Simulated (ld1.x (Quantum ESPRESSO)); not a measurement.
**Pseudopotential generation for Ce: TM, PBE**

Aim: build the potential from the settings below, then test how well it stands in for the atom: other configurations, scattering, ghost states and the plane-wave cutoff that it needs.

Program: ld1.x (Quantum ESPRESSO) 7.5. Reference atom: PBE, scalar-relativistic, spherical and spin-unpolarised. All values are calculated.

**1. Settings**

The settings as typed:

```json
{"element": "cerium (Ce, Z = 58)", "type": "norm-conserving Troullier–Martins (Kleinman–Bylander form)", "frozen core": "[Xe]", "valence charge": "4", "reference configuration": "4f1 5d1 6s2 6p0", "partial waves": "6s (bound): rc 3.25 bohr; 6p (bound, empty): rc 3.15 bohr; 5d (bound): rc 2.60 bohr; 4f (bound): rc 1.45 bohr", "local potential": "all-electron potential smoothed inside 2.15 bohr (lloc = -1)", "core correction": "not asked for"}
```

**2. Generating the potential**

File Ce.in:

```
 &input
   title='Ce', zed=58., rel=1, dft='PBE', iswitch=3,
   config='[Xe] 4f1 5d1 6s2 6p0',
   nld=4, rlderiv=3.55, eminld=-2.0, emaxld=5.0, deld=0.02
 /
 &inputp
   pseudotype=2, tm=.true., lloc=-1, rcloc=2.15,
   nlcc=.false.,
   file_pseudopw='Ce.UPF', file_wfcaegen='ae.wfc', file_wfcncgen='nc.wfc', file_beta='beta', file_chi='chi'
 /
4
6S  1  0   2.00   0.00  3.25  3.25  0.0
6P  2  1   0.00   0.00  3.15  3.15  0.0
5D  3  2   1.00   0.00  2.60  2.60  0.0
4F  4  3   1.00   0.00  1.45  1.45  0.0
 &test
   configts(1)='4f1 5d1 6s2 6p0'
 /
```

Command:

```sh
$ ld1.x < Ce.in > Ce.out
```

Output in Ce.out (without the banner and most projector matrices):

```text
     Program LD1 v.7.5
     --------------------------- All-electron run ----------------------------

     Ce
     scalar relativistic calculation

     atomic number is 58.00
     dft =PBE   lsd =0 sic =0 latt =0  beta=0.20 tr2=1.0E-14
     Exchange-correlation= PBE
                           (   1   4   3   4   0   0   0)
     mesh =1255 r(mesh) = 100.94310 a.u. xmin = -7.00 dx = 0.01250
     1 Ry =  13.60569312 eV, c = 137.03599908

     n l     nl                  e(Ry)          e(Ha)          e(eV)
     1 0     1S 1( 2.00)     -2959.8822     -1479.9411    -40271.2494
     2 0     2S 1( 2.00)      -473.9186      -236.9593     -6447.9906
     2 1     2P 1( 6.00)      -424.4245      -212.2122     -5774.5890
     3 0     3S 1( 2.00)      -102.0511       -51.0255     -1388.4756
     3 1     3P 1( 6.00)       -86.3125       -43.1563     -1174.3417
     4 0     4S 1( 2.00)       -20.6496       -10.3248      -280.9523
     4 1     4P 1( 6.00)       -15.5126        -7.7563      -211.0600
     3 2     3D 1(10.00)       -63.9638       -31.9819      -870.2723
     5 0     5S 1( 2.00)        -2.9833        -1.4916       -40.5896
     5 1     5P 1( 6.00)        -1.7070        -0.8535       -23.2249
     4 2     4D 1(10.00)        -8.1205        -4.0602      -110.4850
     4 3     4F 1( 1.00)        -0.3955        -0.1978        -5.3816
     5 2     5D 1( 1.00)        -0.2248        -0.1124        -3.0589
     6 0     6S 1( 2.00)        -0.2752        -0.1376        -3.7445
     6 1     6P 1( 0.00)        -0.0991        -0.0495        -1.3482

     final scf error:  9.3E-15 reached in  34 iterations

     Etot =  -17720.920199 Ry,   -8860.460100 Ha, -241105.402090 eV

     Ekin =   18783.408991 Ry,    9391.704496 Ha,  255561.298541 eV
     Encl =  -42926.196824 Ry,  -21463.098412 Ha, -584040.660919 eV
     Eh   =    6840.264268 Ry,    3420.132134 Ha,   93066.536514 eV
     Exc  =    -418.396635 Ry,    -209.198318 Ha,   -5692.576226 eV

     normalization and overlap integrals

     s(1S/1S) =  1.000000  <r> =   0.0246  <r2> =    0.0008  r(max) =   0.0158
     s(2S/2S) =  1.000000  <r> =   0.1052  <r2> =    0.0131  r(max) =   0.0887
     s(2P/2P) =  1.000000  <r> =   0.0924  <r2> =    0.0104  r(max) =   0.0717
     s(3S/3S) =  1.000000  <r> =   0.2786  <r2> =    0.0887  r(max) =   0.2534
     s(3P/3P) =  1.000000  <r> =   0.2767  <r2> =    0.0887  r(max) =   0.2502
     s(4S/4S) =  1.000000  <r> =   0.6373  <r2> =    0.4581  r(max) =   0.5928
     s(4P/4P) =  1.000000  <r> =   0.6748  <r2> =    0.5175  r(max) =   0.6154
     s(3D/3D) =  1.000000  <r> =   0.2536  <r2> =    0.0758  r(max) =   0.2049
     s(5S/5S) =  1.000000  <r> =   1.5175  <r2> =    2.5863  r(max) =   1.3697
     s(5P/5P) =  1.000000  <r> =   1.7596  <r2> =    3.5093  r(max) =   1.5520
     s(4D/4D) =  1.000000  <r> =   0.7442  <r2> =    0.6422  r(max) =   0.6551
     s(4F/4F) =  1.000000  <r> =   1.1051  <r2> =    1.6272  r(max) =   0.7061
     s(5D/5D) =  1.000000  <r> =   2.9518  <r2> =   10.5529  r(max) =   2.1480
     s(6S/6S) =  1.000000  <r> =   4.3478  <r2> =   21.4049  r(max) =   3.7231
     s(6P/6P) =  1.000000  <r> =   5.9220  <r2> =   40.2248  r(max) =   4.9016

     ------------------------ End of All-electron run ------------------------

     --------------------- Generating NC pseudopotential ---------------------

      Generating local potential from pseudized AE potential:
      Matching radius rcloc =   2.1500

      Local pseudo, rcloc= 2.148 Estimated cut-off energy=     5.44 Ry

      Wfc   6S  rcut= 3.286  Using Troullier-Martins method

      Wfc   6P  rcut= 3.125  Using Troullier-Martins method

      Wfc   5D  rcut= 2.624  Using Troullier-Martins method

      Wfc   4F  rcut= 1.440  Using Troullier-Martins method

     ------------------- End of pseudopotential generation -------------------

     [... the all-electron block is printed once more ...]


     Computing logarithmic derivative in   3.56380
     Computing logarithmic derivative in   3.56380
     Computing the partial wave expansion
     R is outside the sphere for l=    0 j= 0.00
     R is outside the sphere for l=    1 j= 0.00
     R is outside the sphere for l=    2 j= 0.00
     R is outside the sphere for l=    3 j= 0.00

     ---------------------- Testing the pseudopotential ----------------------

     Ce
     scalar relativistic calculation

     atomic number is 58.00   valence charge is  4.00
     dft =PBE   lsd =0 sic =0 latt =0  beta=0.20 tr2=1.0E-14
     mesh =1255 r(mesh) = 100.94310 xmin = -7.00 dx = 0.01250

     n l     nl             e AE (Ry)        e PS (Ry)    De AE-PS (Ry)
     4 3     4F   1( 1.00)       -0.39554       -0.39553       -0.00001
     3 2     5D   1( 1.00)       -0.22482       -0.22482       -0.00000
     1 0     6S   1( 2.00)       -0.27522       -0.27522        0.00000
     2 1     6P   1( 0.00)       -0.09909       -0.09909       -0.00000

     eps = 2.9E-15  iter =  9

     Etot =  -17720.920199 Ry,   -8860.460100 Ha, -241105.402090 eV
     Etotps =    -5.410253 Ry,      -2.705127 Ha,     -73.610248 eV

     Ekin =      21.574611 Ry,      10.787306 Ha,     293.537540 eV
     Encl =     -18.363103 Ry,      -9.181551 Ha,    -249.842740 eV
     Ehrt =       4.720453 Ry,       2.360226 Ha,      64.225034 eV
     Ecxc =      -1.688774 Ry,      -0.844387 Ha,     -22.976937 eV
     Epseu=     -11.653441 Ry,      -5.826721 Ha,    -158.553143 eV

     ---------------------- End of pseudopotential test ----------------------
```

Wall time 1.8 s (1 thread of Neoverse-V2, shared host). (Generation and the later configuration tests together.)

Partial waves on a coarse radial grid (AE all-electron, PS pseudo):

```csv
r (bohr),6p AE,6p PS,4f AE,4f PS
0.163,-0.0646,0.0109,0.1476,0.0196
0.325,0.0086,0.0403,0.5452,0.2263
0.488,0.1120,0.0797,0.8356,0.6713
0.650,0.0806,0.1174,0.9454,1.0166
0.813,-0.0147,0.1439,0.9354,1.0581
0.975,-0.1063,0.1541,0.8687,0.9301
1.138,-0.1676,0.1497,0.7815,0.7941
1.300,-0.1935,0.1361,0.6927,0.6931
1.463,-0.1893,0.1198,0.6078,0.6078
1.625,-0.1625,0.1056,0.5306,0.5306
1.788,-0.1204,0.0963,0.4610,0.4610
1.950,-0.0697,0.0931,0.3999,0.3999
2.113,-0.0146,0.0969,0.3464,0.3464
2.275,0.0410,0.1086,0.3003,0.3003
2.438,0.0954,0.1295,0.2604,0.2604
2.600,0.1467,0.1596,0.2263,0.2263
2.763,0.1945,0.1974,0.1969,0.1969
2.925,0.2380,0.2382,0.1718,0.1718
3.088,0.2774,0.2774,0.1502,0.1502
3.250,0.3124,0.3124,0.1317,0.1317
3.413,0.3434,0.3434,0.1156,0.1156
3.575,0.3701,0.3701,0.1019,0.1019
3.738,0.3931,0.3931,0.0898,0.0898
3.900,0.4121,0.4121,0.0794,0.0794
4.063,0.4278,0.4278,0.0702,0.0702
4.225,0.4399,0.4399,0.0623,0.0623
```

(Continued in part 2 of 2.)
